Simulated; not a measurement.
# PaSb (rocksalt): equation of state, part 4 of 4

How stiff is PaSb (rocksalt)? The start comes from a prototype table, not from a measured structure.

DFT PBE+U (U_eff = 3 eV on Pa 5f), scalar-relativistic, plane waves, PAW. Earlier steps stand in the parts before.

## 5. Volume × 1.100

File input.yaml:

```yaml
crystal:
  lattice:
    - [0.0, 3.246971542, 3.246971542]
    - [3.246971542, 0.0, 3.246971542]
    - [3.246971542, 3.246971542, 0.0]
  atoms:
    - { symbol: Pa, position: [0.5, 0.5, 0.5], spin: 1.19 }
    - { symbol: Sb, position: [0.0, 0.0, 0.0] }
basis:
  ecutwfc: 420
  ecutrho_ratio: 4
kpoints:
  mp_grid: { grid: [8, 8, 8] }
hamiltonian:
  xc: pbe
  hubbard:
    sites:
      - { species: Pa, l: f, u_eff: 3.0, starting_ns: start.occupation_matrices }
    ns_hold: { iters: 6 }
scf:
  occupations: { method: gaussian, width: 0.05 }
  lower_state_search: "off"
output:
  forces: true
  stress: true
  eigenvalues: true
  populations: true
  hubbard: { sites: [{ species: Pa, l: f }] }
magnetization:
  spin_polarized: true
```

The open shells start from the occupation matrices of the run at the neighbouring geometry (file start.occupation_matrices).

Command:

```bash
> dft run input.yaml --threads 2 --pin off --max-ram 3072MiB --backend cpu --events-out ev --progress --plain --runs-dir out
```

The program printed:

```text
Warning: crystal.symmetry: narrowed to the stabiliser of the occupation matrices — unitary ops 48 → 12; lowered by the specified shell (site 0, l: f); largest admitted image defect 6.7e-16, smallest excluded 4.6e-1 — at a splitting's scale: the group the occupation matrices' own texture admits
Warning: RAYON_NUM_THREADS=2 ignored (pool sized by the plan → 2); use --threads N
Pa: projections on atomic orbitals take those of the free atom [Xe 4f14 5d10] 5f2 6s2 6p6 6d1 7s2, of charge +0.00 (hamiltonian.pseudopotentials.projection_atoms); the dataset's partial waves leave at most 6.5e-5 of an orbital's norm unspanned inside its sphere
Sb: projections on atomic orbitals take those of the free atom [Kr] 4d10 5s2 5p3, of charge +0.00 (hamiltonian.pseudopotentials.projection_atoms); the dataset's partial waves leave at most 3.6e-6 of an orbital's norm unspanned inside its sphere
hamiltonian.hubbard.sites[].starting_ns: atoms 0 take their starting occupation matrices from start.occupation_matrices, whose run converged (SHA-256 )
band count auto-derived: 24, from the close of a first SCF at 19 (N_el = 28.0; filled up to band 14; 19 by the electrons, moments and atoms)
Engine: dft, aarch64-unknown-linux-gnu
Pseudopotentials: kind: paw
Pseudopotential: Pa, paw, valence charge 13, recommended cutoff 420 eV (normal), Pa.paw
Pseudopotential: Sb, paw, valence charge 15, recommended cutoff 420 eV (normal), Sb.paw
Functional definition: PBE
  parameter kappa = 0.804
  parameter beta = 0.06672455060314922
  exchange = pbe_x(kappa = kappa, mu = beta*pi^2/3)
  correlation = pbe_c(beta = beta)
Crystal: 2 atoms, lattice volume = 68.465 Å³
Basis set: ecut = 420 eV, 1363 PW (Γ), exchange–correlation on 64×64×64 points (8 copies of the dense FFT grid, shifted against one another)
Bands: 19, of which v1, the nominal top of the filled ones, is band 14 counted from 1 (13 counted from 0)
Symmetry: 12 space group operations
k-points: 65 of 512
Non-local potential: Pa, projectors of the file, l = 0: 3, l = 1: 2, l = 2: 2, l = 3: 3
Non-local potential: Sb, projectors of the file, l = 0: 2, l = 1: 2, l = 2: 2, l = 3: 2
PAW form: soft (Blöchl's): semilocal exchange-correlation on the pseudo side does not see the compensation charge
PAW one-centre angular grid: Pa, 590 points (default); XC on 64 Gauss nodes
PAW one-centre angular grid: Sb, 590 points (default); XC on 64 Gauss nodes
Initial density: superposition of atomic densities (chi_scale 0.1, normalization cell)
Starting moments: Σ|m| = 1.19 μB on 1 of 2 sites
Initial wavefunctions: pseudopotential atomic-orbital guess
Functional: x = pbe(κ = 0.804, μ = 0.2195149727645171), c = pbe(β = 0.06672455060314922)
SCF iter   1: F=—  HF=-20131.791915 eV  |F-HF|=—  |Δ(HF+E_count)|=         —  Δρ=2.51e-2 (↑2.51e-2 ↓2.49e-2)  dr2=1.06e0  dr2_m=2.08e-1  M=1.221 μB ∫|m|=1.258 μB  β_m=1.00  ethr=3.10e-3  ⟨swp⟩=6.0  Hψ=11096  notcnv=0
preconditioner: auto → Kerker (q_TF=auto, 2.351 Å⁻¹)  [metal: Δε(μ)=0.033 eV  Ē_g=5.378 eV  σ=0.050 eV  W_gap=0.34  n_scr=14 (ndim 8)  ℏωp=14.2 eV  f_vac=0.000  D(μ)=1.43/eV (n_scr^D=14)]
spin=Collinear: Kerker preconditioning applied to the charge; magnetization (m = ρ↑ − ρ↓) channel mixes plain (no charge-response kernel on spin).
SCF iter   2: F=—  HF=-20131.779348 eV  |F-HF|=—  |Δ(HF+E_count)|=   1.26e-2  Δρ=1.34e-2 (↑1.34e-2 ↓1.18e-2)  dr2=5.43e-1  dr2_m=3.86e-3  M=1.201 μB ∫|m|=1.266 μB  β_m=1.00  ethr=3.10e-3  ⟨swp⟩=2.0  Hψ=4041  notcnv=0  defer=99
SCF iter   3: F=—  HF=-20131.714840 eV  |F-HF|=—  |Δ(HF+E_count)|=   6.45e-2  Δρ=6.19e-3 (↑6.19e-3 ↓2.80e-3)  dr2=3.94e-2  dr2_m=4.17e-3  M=1.249 μB ∫|m|=1.322 μB  β_m=1.00  ethr=1.94e-3  ⟨swp⟩=4.4  Hψ=5504  notcnv=0  defer=101
SCF iter   4: F=—  HF=-20131.745963 eV  |F-HF|=—  |Δ(HF+E_count)|=   3.11e-2  Δρ=2.54e-3 (↑2.54e-3 ↓2.27e-3)  dr2=1.42e-2  dr2_m=6.19e-5  M=1.245 μB ∫|m|=1.320 μB  β_m=1.00  ethr=1.41e-4  ⟨swp⟩=3.1  Hψ=5033  notcnv=0  defer=85
SCF iter   5: F=—  HF=-20131.764950 eV  |F-HF|=—  |Δ(HF+E_count)|=   1.90e-2  Δρ=5.90e-4 (↑5.90e-4 ↓5.89e-4)  dr2=3.31e-4  dr2_m=3.69e-6  M=1.247 μB ∫|m|=1.323 μB  β_m=0.30  ethr=5.07e-5  ⟨swp⟩=2.7  Hψ=4461  notcnv=0  defer=85
Mixer restart at iter 5: flushing history
spin-set hold released at iteration 5 (site moments contracting): the magnetisation degrees of freedom join the quasi-Newton model from the next iteration; the mixer history was flushed
SCF iter   6: F=—  HF=-20131.774806 eV  |F-HF|=—  |Δ(HF+E_count)|=   9.86e-3  Δρ=4.36e-4 (↑4.34e-4 ↓4.36e-4)  dr2=1.87e-4  dr2_m=4.62e-6  M=1.248 μB ∫|m|=1.324 μB  β_m=0.65  ethr=1.18e-6  ⟨swp⟩=2.0  Hψ=3892  notcnv=0  defer=86
SCF iter   7: F=—  HF=-20131.784822 eV  |F-HF|=—  |Δ(HF+E_count)|=   1.00e-2  Δρ=8.55e-5 (↑7.47e-5 ↓8.55e-5)  dr2=1.52e-5  dr2_m=9.63e-7  M=1.250 μB ∫|m|=1.326 μB  β_m=0.65  ethr=6.69e-7  ⟨swp⟩=2.1  Hψ=4728  notcnv=0  defer=86
Mixer restart at iter 7: flushing history
SCF iter   8: F=—  HF=-20131.784847 eV  |F-HF|=—  |Δ(HF+E_count)|=         —  Δρ=5.09e-5 (↑4.57e-5 ↓5.09e-5)  dr2=5.77e-6  dr2_m=4.27e-7  M=1.250 μB ∫|m|=1.327 μB  β_m=0.65  ethr=5.44e-8  ⟨swp⟩=1.8  Hψ=2726  notcnv=0  defer=85
SCF iter   9: F=—  HF=-20131.784854 eV  |F-HF|=—  |Δ(HF+E_count)|=   7.12e-6  Δρ=3.47e-5 (↑3.47e-5 ↓2.99e-5)  dr2=2.64e-6  dr2_m=2.28e-7  M=1.250 μB ∫|m|=1.327 μB  β_m=0.82  ethr=2.06e-8  ⟨swp⟩=1.6  Hψ=2525  notcnv=0  defer=85
SCF iter  10: F=—  HF=-20131.784858 eV  |F-HF|=—  |Δ(HF+E_count)|=   3.85e-6  Δρ=1.82e-5 (↑1.82e-5 ↓7.03e-6)  dr2=3.20e-7  dr2_m=5.49e-8  M=1.251 μB ∫|m|=1.327 μB  β_m=0.91  ethr=9.43e-9  ⟨swp⟩=2.0  Hψ=3218  notcnv=0  defer=85
SCF iter  11: F=—  HF=-20131.784859 eV  |F-HF|=—  |Δ(HF+E_count)|=   1.02e-6  Δρ=1.34e-5 (↑1.34e-5 ↓2.35e-6)  dr2=6.35e-8  dr2_m=3.43e-8  M=1.251 μB ∫|m|=1.327 μB  β_m=0.96  ethr=3.57e-10  ⟨swp⟩=9.0  Hψ=12424  notcnv=0
SCF iter  12: F=—  HF=-20131.784859 eV  |F-HF|=—  |Δ(HF+E_count)|=   7.76e-7  Δρ=9.24e-6 (↑9.24e-6 ↓2.17e-6)  dr2=5.65e-8  dr2_m=1.39e-8  M=1.251 μB ∫|m|=1.327 μB  β_m=0.98  ethr=2.27e-10  ⟨swp⟩=5.3  Hψ=10841  notcnv=0
SCF iter  13: F=-20131.784860 eV  HF=-20131.784860 eV  |F-HF|=1.26e-8  |Δ(HF+E_count)|=   3.54e-7  Δρ=3.70e-6 (↑3.70e-6 ↓2.09e-6)  dr2=2.18e-8  dr2_m=1.98e-9  M=1.251 μB ∫|m|=1.327 μB  ethr=2.02e-10  ⟨swp⟩=5.2  Hψ=10841  notcnv=0
SCF 1, on 19 bands, converged in 13 iterations: F = -20131.784860 eV; the run's SCF on all bands comes behind
The result of the SCF on 19 bands, without a stress, told ahead of the SCF on all bands, whose result is the run's:
SCF converged after 13 iterations
Magnetization: 1.2506 μB (14.6253 up, 13.3747 down)
Absolute magnetization: 1.3219 μB (∫|ρ↑−ρ↓|, with the PAW one-centre terms)
Spin contamination: 0.0104 ħ² per cell (⟨S²⟩ above its minimum at these occupations)
Per-site moments (μB) at R_I (Å): [(1.096821710422718, 1.339375761075), (-0.030140431655304563, 1.339375761075)]
Free energy (F): -20131.784860 eV
Harris-Foulkes:  -20131.784860 eV  (|F-HF|=1.26e-8)
Internal energy: -20131.783114 eV  (E = F + TS)
E sigma→0 (E₀):  -20131.783987 eV
Entropy (-TS):   -0.001746 eV (-0.873 meV/atom)
Fermi energy:    11.831549 eV
--- Per-component energies (eV) ---
  E_band       = -199.124131
  E_kinetic    = 447.691007
  E_local      = -2175.733649  (includes V_loc(G=0)·N_el)
  E_nonlocal   = 556.844585
  E_hartree    = 921.783061
  E_xc         = -369.378867
  E_vxc        = -269.079827  (∫ρ·V_xc dr)
  E_hubbard    = 0.692185  (on-site DFT+U / exact-exchange correction)
  E_vhub       = -0.782597  (the Hubbard potential's part of the band-sum identity)
  E_paw        = -17039.697461  (= ΣΔE_a)
  E_vpaw       = -601.633564  (= ΣTr[D̂ρ^β])
  E_aug_tail   = 0.000002  (compensation charges beyond the density's cutoff)
  E_ewald      = -2473.983975
  E_smearing   = -0.001746  (= −TS)
  E_closure    = -0.000000  (closes the sum)
  Σ components = -20131.784860   (vs F -20131.784860, Δ=0.00e0)
--- Specified on-site occupations, and those of the state reported ---
  electrons in the specified blocks: 1.4476 specified, 1.4446 found
  site 0 (l=f) ↑: largest change of an orbital's occupation 0.0043; electrons 1.2588 specified, 1.2615 found; spectral distance 0.0039
  site 0 (l=f) ↓: largest change of an orbital's occupation 0.0011; electrons 0.1888 specified, 0.1831 found; spectral distance 0.0023
--- Forces (eV/Å), atoms counted from 1 ---
  atom   1  Pa     0.00000000     0.00000000     0.00000000
  atom   2  Sb    -0.00000000     0.00000000     0.00000000
  max |Σ_I F_I| component: 2.39e-29 eV/Å
--- Band table (eV; the first three rows and the last of 130) ---
  k-point 0 ↑: bands = ["-31.7635", "-16.8965", "-16.8965", "-16.8636", "-16.8636", "-16.8621", "-8.0575", "-8.0532", "-8.0532", "1.5284", "8.6673", "10.6889", "10.6889", "11.4951", "11.5786", "11.5786", "12.2327", "12.2327", "12.2905"]
  k-point 1 ↑: bands = ["-31.7627", "-16.8971", "-16.8969", "-16.8634", "-16.8633", "-16.8619", "-8.0906", "-8.0572", "-8.0535", "1.7080", "8.6558", "9.8821", "10.2054", "11.0729", "11.6504", "11.7582", "11.8609", "12.3926", "12.4680"]
  k-point 2 ↑: bands = ["-31.7608", "-16.8985", "-16.8980", "-16.8632", "-16.8626", "-16.8612", "-8.1772", "-8.0579", "-8.0541", "2.1857", "8.3784", "8.8519", "9.4968", "10.2154", "11.7975", "12.1399", "12.1585", "12.4907", "12.6106"]
  k-point 64 ↓: bands = ["-31.1633", "-16.9062", "-16.9062", "-16.8699", "-16.8683", "-16.8683", "-7.8036", "-7.5475", "-7.5475", "3.0733", "7.0643", "8.9750", "8.9750", "12.9135", "12.9135", "12.9293", "13.1343", "13.1343", "13.3527"]
Bands: 24, of which v1, the nominal top of the filled ones, is band 14 counted from 1 (13 counted from 0)
Initial density: handed on by an earlier stage of this run
Starting moments: Σ|m| = 1.19 μB on 1 of 2 sites; this step starts from the density that it was given
iter 1 solved again at ethr=2.05e-7 eV; its pass at ethr=3.10e-3 eV (dr2=5.74e-5 eV) is discarded
SCF iter   1: F=—  HF=-20131.784860 eV  |F-HF|=—  |Δ(HF+E_count)|=         —  Δρ=3.77e-6 (↑3.77e-6 ↓2.09e-6)  dr2=2.19e-8  dr2_m=2.03e-9  M=1.251 μB ∫|m|=1.327 μB  β_m=0.30  ethr=2.05e-7  ⟨swp⟩=3.4  Hψ=23269  notcnv=0
eigensolver tolerance schedule: the retry pair's looser diagonalisation over-reported the residual by 2618.88 of it (diagonalisation noise at 0.21 of the residual, at the tolerance the schedule requests for it); recorded, not acted on — ethr = c·dr2/N_el stays at c = 1.0e-1
preconditioner: auto → Kerker (q_TF=auto, 2.351 Å⁻¹)  [metal: Δε(μ)=0.007 eV  Ē_g=5.338 eV  σ=0.050 eV  W_gap=0.08  n_scr=14 (ndim 8)  ℏωp=14.2 eV  f_vac=0.000  D(μ)=1.40/eV (n_scr^D=8)]
spin=Collinear: Kerker preconditioning applied to the charge; magnetization (m = ρ↑ − ρ↓) channel mixes plain (no charge-response kernel on spin).
SCF iter   2: F=-20131.784860 eV  HF=-20131.784860 eV  |F-HF|=1.16e-8  |Δ(HF+E_count)|=   4.56e-8  Δρ=3.43e-6 (↑3.43e-6 ↓1.78e-6)  dr2=1.60e-8  dr2_m=1.83e-9  M=1.251 μB ∫|m|=1.327 μB  ethr=7.82e-11  ⟨swp⟩=6.3  Hψ=12191  notcnv=0
SCF 2 converged in 2 iterations: F = -20131.784860 eV  dr2 = 1.60e-8
SCF converged after 15 iterations (13 of them on 19 bands)
Magnetization: 1.2506 μB (14.6253 up, 13.3747 down)
Absolute magnetization: 1.3220 μB (∫|ρ↑−ρ↓|, with the PAW one-centre terms)
Spin contamination: 0.0104 ħ² per cell (⟨S²⟩ above its minimum at these occupations)
Per-site moments (μB) at R_I (Å): [(1.0968232219778675, 1.339375761075), (-0.030140355977919527, 1.339375761075)]
Free energy (F): -20131.784860 eV
Harris-Foulkes:  -20131.784860 eV  (|F-HF|=1.16e-8)
Internal energy: -20131.783114 eV  (E = F + TS)
E sigma→0 (E₀):  -20131.783987 eV
Entropy (-TS):   -0.001746 eV (-0.873 meV/atom)
Fermi energy:    11.831541 eV
--- Per-component energies (eV) ---
  E_band       = -199.124559
  E_kinetic    = 447.691078
  E_local      = -2175.734174  (includes V_loc(G=0)·N_el)
  E_nonlocal   = 556.844796
  E_hartree    = 921.783410
  E_xc         = -369.378879
  E_vxc        = -269.079837  (∫ρ·V_xc dr)
  E_hubbard    = 0.692186  (on-site DFT+U / exact-exchange correction)
  E_vhub       = -0.782595  (the Hubbard potential's part of the band-sum identity)
  E_paw        = -17039.697557  (= ΣΔE_a)
  E_vpaw       = -601.633641  (= ΣTr[D̂ρ^β])
  E_aug_tail   = 0.000002  (compensation charges beyond the density's cutoff)
  E_ewald      = -2473.983975
  E_smearing   = -0.001746  (= −TS)
  E_closure    = 0.000000  (closes the sum)
  Σ components = -20131.784860   (vs F -20131.784860, Δ=0.00e0)
--- Specified on-site occupations, and those of the state reported ---
  electrons in the specified blocks: 1.4476 specified, 1.4446 found
  site 0 (l=f) ↑: largest change of an orbital's occupation 0.0044; electrons 1.2588 specified, 1.2615 found; spectral distance 0.0039
  site 0 (l=f) ↓: largest change of an orbital's occupation 0.0011; electrons 0.1888 specified, 0.1831 found; spectral distance 0.0023
--- Forces (eV/Å), atoms counted from 1 ---
  atom   1  Pa     0.00000000     0.00000000    -0.00000000
  atom   2  Sb     0.00000000    -0.00000000     0.00000000
  max |Σ_I F_I| component: 2.95e-29 eV/Å
--- Stress (GPa, compression-positive) ---
       -6.113498       0.084230       0.084230
        0.084230      -6.113498       0.084230
        0.084230       0.084230      -6.113498
  P = ⅓ Tr σ = -6.1135 GPa (-61.135 kbar)
--- Band table (eV; the first three rows and the last of 130) ---
  k-point 0 ↑: bands = ["-31.7635", "-16.8965", "-16.8965", "-16.8636", "-16.8636", "-16.8622", "-8.0575", "-8.0532", "-8.0532", "1.5284", "8.6673", "10.6889", "10.6889", "11.4951", "11.5786", "11.5786", "12.2327", "12.2327", "12.2905", "12.7872", "12.7872", "12.8370", "12.9622", "13.7268"]
  k-point 1 ↑: bands = ["-31.7627", "-16.8971", "-16.8969", "-16.8635", "-16.8633", "-16.8619", "-8.0906", "-8.0572", "-8.0535", "1.7080", "8.6558", "9.8821", "10.2054", "11.0729", "11.6504", "11.7582", "11.8609", "12.3926", "12.4680", "12.8008", "12.8385", "12.9858", "13.3642", "14.0700"]
  k-point 2 ↑: bands = ["-31.7608", "-16.8985", "-16.8980", "-16.8632", "-16.8626", "-16.8612", "-8.1772", "-8.0579", "-8.0541", "2.1857", "8.3784", "8.8519", "9.4967", "10.2153", "11.7975", "12.1399", "12.1585", "12.4907", "12.6106", "12.8909", "12.9355", "13.0884", "13.4470", "15.6383"]
  k-point 64 ↓: bands = ["-31.1633", "-16.9063", "-16.9063", "-16.8699", "-16.8683", "-16.8683", "-7.8036", "-7.5475", "-7.5475", "3.0733", "7.0643", "8.9750", "8.9750", "12.9135", "12.9135", "12.9293", "13.1343", "13.1343", "13.3527", "13.5100", "13.8105", "13.8105", "14.2673", "15.5612"]
Occupation matrices written to <dir>
--- Löwdin populations: 2 sites ---
  site symbol       q [e]    m [muB]
     0     Pa     12.9990     1.3168
     1     Sb     14.9536    -0.0720
  spilling = 0.001693 (of n_electrons = 28.000000)
--- Occupation matrices: 1 shell (run DFT+U table (all-electron-ortho-atomic); ε = 2.00e-2, under-converged) ---
  Pa0 f_5F: site group Oh (m-3m)
  Pa0 f_5F up     Tr n = 1.2615  λ = 0.020 0.033 0.038 0.038 0.076 0.076 0.981  [4× xyz 0.25 (T2u 0.69) T2u(0.69) | 2× z3 0.29 (T1u 0.87) T1u(0.87) | z3 0.33 (T1u 0.99) T1u(0.99)]
  Pa0 f_5F dn     Tr n = 0.1831  λ = 0.009 0.020 0.021 0.021 0.030 0.042 0.042  [7× z3 0.14 (T1u 0.43) T1u(0.43)]
  specified occupation → Pa0 f_5F up: matrix, ‖Δ‖_F = 0.0058, Tr Δ = -0.0028, displaced = 0.0068, d_λ = 0.0039; orbital distance = 0.0044
  specified occupation → Pa0 f_5F dn: matrix, ‖Δ‖_F = 0.0023, Tr Δ = +0.0057, displaced = 0.0029, d_λ = 0.0023; orbital distance = 0.0000
  Tr n, λ and their labels are of the run-group-symmetrised matrices; stabiliser: 12 of 96 elements of G0×{1,Θ} (closed), max defect 1.6e-15 at τ = 5.8e-3
```

Wall time 14 s (2 threads of Arm Neoverse V2, shared host); peak memory 0.55 GiB.

Result: volume 34.232 Å³/atom, pressure -6.11 GPa, a metal on this mesh, moments in the atoms' spheres Pa 1.10 μB.

## 6. Energy and pressure against volume

Energies have the smearing extrapolated to zero and count from the lowest point.

```csv
volume (Å³/atom),energy (meV/atom),pressure (GPa),gap (eV),moment of atom 1 (μB)
31.120,0.00,0.00,metal,1.04
31.743,2.94,-1.50,metal,1.05
32.365,11.40,-2.85,metal,1.07
33.299,33.26,-4.61,metal,1.08
34.232,64.63,-6.11,metal,1.10
```

volume (Å³/atom), energy (meV/atom) and a bar:
```
    31.12        0.0 
    31.74        2.9 #
    32.37       11.4 #####
    33.30       33.3 ###############
    34.23       64.6 ##############################
```

## 7. Summary of results

This closing draws on all 4 parts.

| quantity | value |
| --- | --- |
| V0 | 31.124 Å³/atom |
| B0 | 79 GPa |
| B0′ | 4.4 |
| scatter of the fit | 0.003 meV/atom |

What this shows: The fitted minimum lies at 31.12 Å³/atom, and the bulk modulus is 79 GPa. One per cent of compression takes about 0.79 GPa. The moment on atom 1 grows from 1.04 to 1.10 μB on expansion. These are values at 0 K without zero-point motion. Open d and f shells can converge to several self-consistent states; these numbers belong to the ones reached here. Spin–orbit coupling is left out, though the cell holds Pa; in elements this heavy it can shift levels and gaps by tenths of an eV.
